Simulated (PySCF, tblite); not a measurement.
# C₄H₁₀BrSi+: geometry, infrared bands and NMR shifts

What infrared bands and NMR shifts should C₄H₁₀BrSi+ (`C[C@H](Br)[Si+](C)C`) show?

Computed with tblite 0.8.0 and PySCF 2.14.0, with density-fitted response routines of our own, on a single molecule in the gas phase. Atoms are numbered from 0 throughout.

## Step 1: The starting structure

16 atoms, charge 1, multiplicity 1; geometry from: force field or distance geometry start.

Bonds of the start (Å): C0–C1 1.51, C1–Br2 1.95, C1–Si3 1.87, Si3–C4 1.87, Si3–C5 1.86, C0–H6 1.11, C0–H7 1.11, C0–H8 1.10, C1–H9 1.11, C4–H10 1.11, C4–H11 1.11, C4–H12 1.11, C5–H13 1.09, C5–H14 1.11, C5–H15 1.09.

## Step 2: Geometry optimisation with GFN2-xTB

The job: settings as JSON, then the geometry in Å.

```
{"job": {"kind": "relax", "xc": "GFN2-xTB", "basis": "xTB"}, "charge": 1, "multiplicity": 1}
C      2.254300    -0.048600    -0.378300
C      1.142600     0.089300     0.637500
Br     1.367400    -1.398400     1.884600
Si    -0.530500     0.054800    -0.192700
C     -1.536700    -1.519200    -0.119600
C     -1.484100     1.650600    -0.216200
H      2.418400    -1.099200    -0.688200
H      3.201900     0.324900     0.073700
H      2.042200     0.559300    -1.269200
H      1.268000     1.004600     1.261300
H     -1.194000    -2.166300    -0.947300
H     -2.623100    -1.331700    -0.203700
H     -1.352300    -1.979300     0.871100
H     -2.425600     1.502000     0.314500
H     -0.886600     2.471900     0.222300
H     -1.669400     1.894200    -1.261300
```

Started as:

```bash
> OMP_NUM_THREADS=1 python probes_run.py task.json out
```

This one command runs all jobs of the session in turn.

Standard output:

```text
step      E/eV     max force
  0    -517.14959    1.703
  1    -517.26690    1.242
  2    -517.37360    0.853
  3    -517.42924    0.646
  4    -517.48252    0.533
  5    -517.50566    0.421
  6    -517.52419    0.372
  7    -517.54372    0.398
  8    -517.56055    0.328
  9    -517.57135    0.302
 10    -517.57772    0.212
 11    -517.58233    0.219
 12    -517.58729    0.200
 13    -517.59209    0.222
 14    -517.59654    0.244
 15    -517.60106    0.198
 16    -517.60534    0.159
 17    -517.60875    0.129
 18    -517.61152    0.164
 19    -517.61393    0.166
 20    -517.61602    0.118
 21    -517.61763    0.107
 22    -517.61908    0.117
 23    -517.62119    0.198
 24    -517.62459    0.241
 25    -517.62895    0.198
 26    -517.63321    0.170
 27    -517.63664    0.139
 28    -517.63946    0.176
 29    -517.64207    0.163
 30    -517.64390    0.088
 31    -517.64496    0.071
 32    -517.64578    0.090
 33    -517.64656    0.100
 34    -517.64728    0.081
 35    -517.64782    0.057
 36    -517.64817    0.049
 37    -517.64844    0.051
 38    -517.64872    0.053
 39    -517.64907    0.052
 40    -517.64949    0.053
 41    -517.64998    0.056
 42    -517.65052    0.064
 43    -517.65114    0.070
 44    -517.65181    0.076
 45    -517.65245    0.065
 46    -517.65290    0.043
 47    -517.65315    0.046
 48    -517.65335    0.045
 49    -517.65362    0.053
 50    -517.65397    0.068
 51    -517.65428    0.052
 52    -517.65444    0.026
 53    -517.65452    0.022
 54    -517.65459    0.026
 55    -517.65467    0.033
 56    -517.65474    0.023
 57    -517.65479    0.015
 58    -517.65483    0.013
 59    -517.65487    0.022
 60    -517.65494    0.027
 61    -517.65501    0.019
 62    -517.65506    0.020
 63    -517.65513    0.023
 64    -517.65524    0.040
 65    -517.65545    0.062
 66    -517.65580    0.072
 67    -517.65624    0.063
 68    -517.65667    0.062
 69    -517.65708    0.053
 70    -517.65759    0.072
 71    -517.65842    0.096
 72    -517.65952    0.094
 73    -517.66064    0.078
 74    -517.66182    0.091
 75    -517.66355    0.149
 76    -517.66595    0.192
 77    -517.66612    0.233
 78    -517.66733    0.229
 79    -517.67088    0.077
 80    -517.67205    0.066
 81    -517.67341    0.106
 82    -517.67448    0.106
 83    -517.67782    0.134
 84    -517.67978    0.117
 85    -517.68116    0.100
 86    -517.68041    0.162
 87    -517.68252    0.073
 88    -517.68304    0.071
 89    -517.68649    0.134
 90    -517.68824    0.135
 91    -517.69193    0.130
 92    -517.69448    0.210
 93    -517.69744    0.257
 94    -517.70065    0.140
 95    -517.70292    0.127
 96    -517.70579    0.107
 97    -517.70984    0.089
 98    -517.71039    0.083
 99    -517.71135    0.085
100    -517.71217    0.069
101    -517.71303    0.061
102    -517.71406    0.067
103    -517.71471    0.061
104    -517.71557    0.054
105    -517.71602    0.049
106    -517.71653    0.053
107    -517.71705    0.065
108    -517.71752    0.042
109    -517.71779    0.034
110    -517.71795    0.041
111    -517.71812    0.036
112    -517.71839    0.045
113    -517.71871    0.042
114    -517.71898    0.037
115    -517.71919    0.037
116    -517.71938    0.036
117    -517.71955    0.032
118    -517.71971    0.032
119    -517.71983    0.024
120    -517.71992    0.017
121    -517.71997    0.015
122    -517.72002    0.017
123    -517.72007    0.019
124    -517.72013    0.019
125    -517.72019    0.018
126    -517.72025    0.017
127    -517.72030    0.017
128    -517.72034    0.016
129    -517.72038    0.014
130    -517.72041    0.014
131    -517.72045    0.014
132    -517.72052    0.019
133    -517.72064    0.026
134    -517.72083    0.031
135    -517.72104    0.029
136    -517.72126    0.032
137    -517.72148    0.029
138    -517.72166    0.023
139    -517.72176    0.016
140    -517.72181    0.014
141    -517.72183    0.012
142    -517.72184    0.014
143    -517.72186    0.013
144    -517.72190    0.010
145    -517.72192    0.011
146    -517.72196    0.016
147    -517.72202    0.025
148    -517.72213    0.039
149    -517.72231    0.051
150    -517.72261    0.056
151    -517.72303    0.056
152    -517.72352    0.076
153    -517.72391    0.040
154    -517.72400    0.173
155    -517.72481    0.046
156    -517.72519    0.040
157    -517.72553    0.160
158    -517.72629    0.037
159    -517.72667    0.038
160    -517.72343    0.312
161    -517.72725    0.029
162    -517.72757    0.024
163    -517.72702    0.180
164    -517.72807    0.016
165    -517.72825    0.022
166    -517.72840    0.081
167    -517.72855    0.038
168    -517.72868    0.024
169    -517.72921    0.021
170    -517.72924    0.110
171    -517.72966    0.018
172    -517.72981    0.017
173    -517.72968    0.108
174    -517.73002    0.019
175    -517.73008    0.019
176    -517.73019    0.040
177    -517.73024    0.025
178    -517.73028    0.009
```

Hardware: 1 thread of Arm Neoverse V1, shared host.

Relaxation path: (not every step is listed)

```tsv
step	energy from step 0 (eV)	largest force (eV/Å)
0	0.0000	1.7032
1	-0.1173	1.2419
2	-0.2240	0.8530
3	-0.2797	0.6460
4	-0.3329	0.5332
5	-0.3561	0.4208
6	-0.3746	0.3722
7	-0.3941	0.3978
8	-0.4110	0.3278
24	-0.4750	0.2409
40	-0.4999	0.0526
56	-0.5051	0.0230
72	-0.5099	0.0942
88	-0.5335	0.0712
104	-0.5660	0.0538
120	-0.5703	0.0174
136	-0.5717	0.0319
152	-0.5739	0.0764
168	-0.5791	0.0242
173	-0.5801	0.1077
174	-0.5804	0.0188
175	-0.5805	0.0192
176	-0.5806	0.0398
177	-0.5806	0.0249
178	-0.5807	0.0091
```

Close pairs (by a distance rule), those that changed most:

```tsv
bond	before (Å)	after (Å)	change (Å)
C1–Br2	1.954	2.039	+0.085
C1–Si3	1.868	1.906	+0.038
C0–H7	1.114	1.088	-0.026
C1–H9	1.115	1.091	-0.024
Si3–C5	1.859	1.881	+0.021
C0–H6	1.108	1.087	-0.020
C4–H11	1.106	1.090	-0.016
C4–H12	1.108	1.092	-0.015
```

The final coordinates are the input of the step that follows.

## Step 3: Vibrational analysis with GFN2-xTB

The job: settings as JSON, then the geometry in Å.

```
{"job": {"kind": "ir", "xc": "GFN2-xTB", "basis": "xTB"}, "charge": 1, "multiplicity": 1}
C      2.190430    -0.545470    -0.271756
C      1.195995     0.418444     0.339699
Br     0.987175     0.073129     2.338743
Si    -0.654585     0.220919    -0.073798
C     -1.191552    -1.528987    -0.508826
C     -1.713528     1.751129     0.197291
H      1.886658    -1.582358    -0.148911
H      3.166959    -0.423244     0.191951
H      2.292366    -0.332579    -1.334503
H      1.565318     1.443084     0.284927
H     -0.681461    -1.899127    -1.400693
H     -2.263736    -1.590570    -0.695926
H     -0.962969    -2.220049     0.305607
H     -2.613381     1.513847     0.766349
H     -1.170709     2.525370     0.745933
H     -2.040581     2.185404    -0.747497
```

Standard output:

```text
mode    cm-1     km/mol
  1      39.9      1.70
  2      52.3      0.84
  3      78.6      5.97
  4      80.5      3.77
  5     127.4      4.63
  6     149.9      7.50
  7     216.3     22.08
  8     226.9      0.87
  9     238.4      4.65
 10     329.9      5.95
 11     473.4     33.81
 12     620.0      0.74
 13     736.9     14.27
 14     772.5      0.29
 15     794.9      2.21
 16     826.6    112.54
 17     859.2    116.86
 18     867.4    197.90
 19     991.4      8.92
 20    1026.4     11.78
 21    1065.3      9.81
 22    1113.4     17.95
 23    1234.4      5.38
 24    1340.2    116.04
 25    1346.7     39.35
 26    1384.1     13.45
 27    1387.8     13.59
 28    1393.8     11.24
 29    1396.1     11.28
 30    1410.1     26.90
 31    1459.6     13.76
 32    1479.1     10.94
 33    2958.6      3.83
 34    2974.9     11.60
 35    2985.8      5.94
 36    2989.3     31.63
 37    3000.9     15.21
 38    3008.9     17.77
 39    3013.7     18.01
 40    3029.9      1.04
 41    3044.3      2.46
 42    3050.7      8.83
```

The strongest bands and the atoms that carry them (share of the mass-weighted mode):

```tsv
cm⁻¹	km/mol	atoms
473	33.8	C1 75 %
827	112.5	H15 23 %, H12 19 %, H10 15 %, H13 13 %
859	116.9	Si3 40 %, C5 19 %, C4 15 %
867	197.9	H14 22 %, Si3 18 %, H11 17 %, H13 11 %
1340	116.0	H12 22 %, H10 21 %, H11 16 %, C4 13 %
1347	39.4	H15 21 %, H13 19 %, H14 19 %, C5 12 %
1410	26.9	H8 31 %, H6 26 %, H7 26 %, C0 17 %
2989	31.6	H10 71 %, H12 19 %
```

## Step 4: Nuclear shieldings: PBE0/pcSseg-1

Settings changed since step 3:

```diff
@@ -1,2 +1,2 @@
-{"job": {"kind": "ir", "xc": "GFN2-xTB", "basis": "xTB"}, "charge": 1, "multiplicity": 1}
+{"job": {"kind": "nmr", "xc": "PBE0", "basis": "pcSseg-1"}, "charge": 1, "multiplicity": 1}
 C      2.190430    -0.545470    -0.271756
```

Method: GIAO PBE0/pcSseg-1 NMR shielding, non-relativistic, gas phase.

Standard output:

```text
coarse grid: 59184 points
cycle   1  E = -3020.8398261057  dE = -7.112e-01  |g| = 8.314e-01  |ddm| = 3.494e+00
cycle   2  E = -3020.8266132459  dE =  1.321e-02  |g| = 6.328e-01  |ddm| = 1.139e+00
cycle   3  E = -3020.9050962220  dE = -7.848e-02  |g| = 1.843e-01  |ddm| = 7.446e-01
cycle   4  E = -3020.9130759156  dE = -7.980e-03  |g| = 7.112e-02  |ddm| = 2.183e-01
cycle   5  E = -3020.9140697770  dE = -9.939e-04  |g| = 1.303e-02  |ddm| = 6.886e-02
cycle   6  E = -3020.9141169974  dE = -4.722e-05  |g| = 2.005e-03  |ddm| = 1.390e-02
cycle   7  E = -3020.9141179374  dE = -9.400e-07  |g| = 5.177e-04  |ddm| = 2.139e-03
final grid: 123552 points
cycle   8  E = -3020.9141234712  dE = -1.845e-08  |g| = 5.394e-04  |ddm| = 1.532e-03
cycle   9  E = -3020.9141234481  dE =  2.310e-08  |g| = 6.281e-04  |ddm| = 1.020e-03
cycle  10  E = -3020.9141235408  dE = -9.266e-08  |g| = 5.132e-05  |ddm| = 5.292e-04
cycle  11  E = -3020.9141235415  dE = -6.980e-10  |g| = 7.976e-06  |ddm| = 5.638e-05
converged SCF energy = -3020.9141235415

GIAO shielding tensors (ppm)
atom      isotropic    diamagn.    paramagn.     s11        s22        s33       span
  0 C      164.812     246.386     -81.574    146.941    160.155    187.339     40.398
  1 C      119.574     256.747    -137.173     76.509    121.728    160.485     83.976
  2 Br    2125.892    3124.001    -998.110   1326.852   2388.650   2662.173   1335.320
  3 Si      87.057     882.165    -795.109   -135.582    137.912    258.841    394.423
  4 C      181.080     256.590     -75.509    158.848    186.590    197.802     38.954
  5 C      174.924     256.315     -81.391    155.264    172.969    196.540     41.276
  6 H       29.719      29.971      -0.252     25.700     28.641     34.816      9.116
  7 H       28.874      27.680       1.193     23.678     27.032     35.911     12.233
  8 H       29.708      29.005       0.703     24.627     26.256     38.240     13.613
  9 H       26.550      31.755      -5.205     22.074     24.774     32.802     10.728
 10 H       29.725      29.818      -0.093     24.409     27.646     37.119     12.711
 11 H       29.441      28.237       1.205     24.681     26.768     36.876     12.195
 12 H       29.441      29.599      -0.158     23.834     28.566     35.921     12.087
 13 H       29.326      28.048       1.278     25.100     26.583     36.293     11.193
 14 H       29.462      29.695      -0.233     23.993     28.906     35.488     11.495
 15 H       29.735      28.190       1.545     25.594     25.854     37.758     12.164
```

Run time: 33 s. Hardware: 1 thread of Arm Neoverse V1, shared host; peak memory 0.8 GiB.

Shifts follow as δ = σ(reference) − σ, with reference shieldings (ppm) from runs at the same level and on the same kind of geometry: 1H TMS 31.72, 13C TMS 186.9, 29Si TMS 349.2, 79Br HBr 2622. The references are single molecules in the gas phase. Atoms listed in one row are averaged.

```tsv
atoms	environment	σ (ppm)	δ (ppm)
C1	sp3 CH bonded to Br and Si	119.6	67.4
C0	methyl carbon	164.8	22.1
C4, C5	methyl carbon bonded to Si	178.0	8.9
H9	hydrogen on an sp3 CH bonded to Br and Si	26.55	5.17
H6, H7, H8	hydrogen on a methyl carbon	29.43	2.28
H10, H11, H12, H13, H14, H15	hydrogen on a methyl carbon bonded to Si	29.52	2.20
Br2	bromine bonded to C	2126	496
Si3	silicon bonded to 3 C	87.1	262.1
```

Charges from the same density, by scheme (e):

```tsv
atoms	Mulliken	IAO	Hirshfeld	ESP fit
C0	-0.18	-0.42	-0.11	-0.28
C1	-0.56	-0.37	-0.06	-0.25
Br2	-0.04	0.05	0.10	0.06
Si3	1.09	1.20	0.64	0.90
C4, C5	-0.63	-0.71	-0.17	-0.70
```

Mayer bond orders: C0–C1 1.00, C1–Br2 0.95, C1–Si3 0.85, Si3–C4 1.06, Si3–C5 1.05.

The fields below are evaluated on a grid from the run's orbitals.

Frontier orbitals at PBE0/pcSseg-1, with the share of their density that lies nearest to each atom:

```tsv
orbital	energy (eV)	lies on
HOMO	-12.67	Br2 85 %
LUMO	-7.54	Si3 59 %; Br2 14 %
```

ELF in a plane through or near 10 of the atoms.

Ten even steps from ' ' (0.00) to '@' (1.00):
```
                                                        
                                                        
                                                        
                                                        
                    --####--      ==%%@@++              
                  ..%%@@@@##::    %%@@@@@@--            
        ==%%@@++  ..%%@@@@%%--  ..%%@@@@%%--            
      --@@@@@@@@**==**++****==..::**%%++++==..          
      --@@@@@@@@**##%%==--%%%%--**%%--++++##++::        
        ==**##**----%%##%%%%..++::##%%++%%%%##==        
            ==%%@@%%--..==::..##**::**--==++--..        
          ..%%@@@@@@::  ..**##++++==::                  
          ..%%@@@@%%    ::**%%%%%%==..                  
              --::    ::****::==##%%%%--                
                      ==##%%****@@@@@@@@..              
                      ::++++==++@@@@@@@@..              
                              ..==%%##::                
                                                        
                                                        
                                                        
```
The map spans 11.3 Å across and 10.2 Å up, centred on the molecule. Atoms in the plane (x, y in Å): C0 (-2.2, 0.3), C1 (-0.9, 0.9), Si3 (0.7, -0.1), C4 (0.4, -2.0), C5 (2.3, 0.9), H6 (-2.4, -0.6), H7 (-3.0, 1.0), H9 (-0.8, 2.0), H11 (1.4, -2.5), H14 (2.1, 1.9).

On the surface of density 0.002 e/bohr³ the electrostatic potential runs from 3.10 V near Br2 to 7.26 V near Si3.

## Step 5: What came out

| quantity | value |
| --- | --- |
| strongest single infrared mode (GFN2-xTB) | 867 cm⁻¹, 198 km/mol |
| zero-point energy (GFN2-xTB) | 79.5 kcal/mol |
| 13C shifts against TMS (PBE0/pcSseg-1, means over atoms taken as alike) | 67.4, 22.1, 8.9 ppm |
| 1H shifts against TMS (PBE0/pcSseg-1, means over atoms taken as alike) | 5.17, 2.28, 2.20 ppm |
| 79Br shifts against HBr (PBE0/pcSseg-1) | 496 ppm |
| 29Si shifts against TMS (PBE0/pcSseg-1) | 262.1 ppm |

What this shows: Relaxing lowered the energy by 0.581 eV in 178 steps; the close pair that moved most is C1–Br2, from 1.954 to 2.039 Å. No mode is imaginary among the 42: a minimum at this level. The strongest single mode, at 867 cm⁻¹, is spread over many atoms; the largest shares are those of H14, Si3, H11. GFN2-xTB is a fitted tight-binding method: band positions and strengths are rough. Its intensities can rank the bands wrongly. C1 stands next to heavy halogen, whose spin-orbit shielding this run leaves out, so the computed shift lies too far downfield, most of all for carbon beside Br or I. At PBE0/pcSseg-1: The widest tensor belongs to Br2: span 1335 ppm, with a paramagnetic part of -998 ppm. At PBE0/pcSseg-1, counted by nearest atom on the grid, the HOMO lies on Br2 85 %, the LUMO on Si3 59 %; Br2 14 %. Spin-orbit coupling is left out, which matters for shieldings and couplings at and beside the heavy atoms.
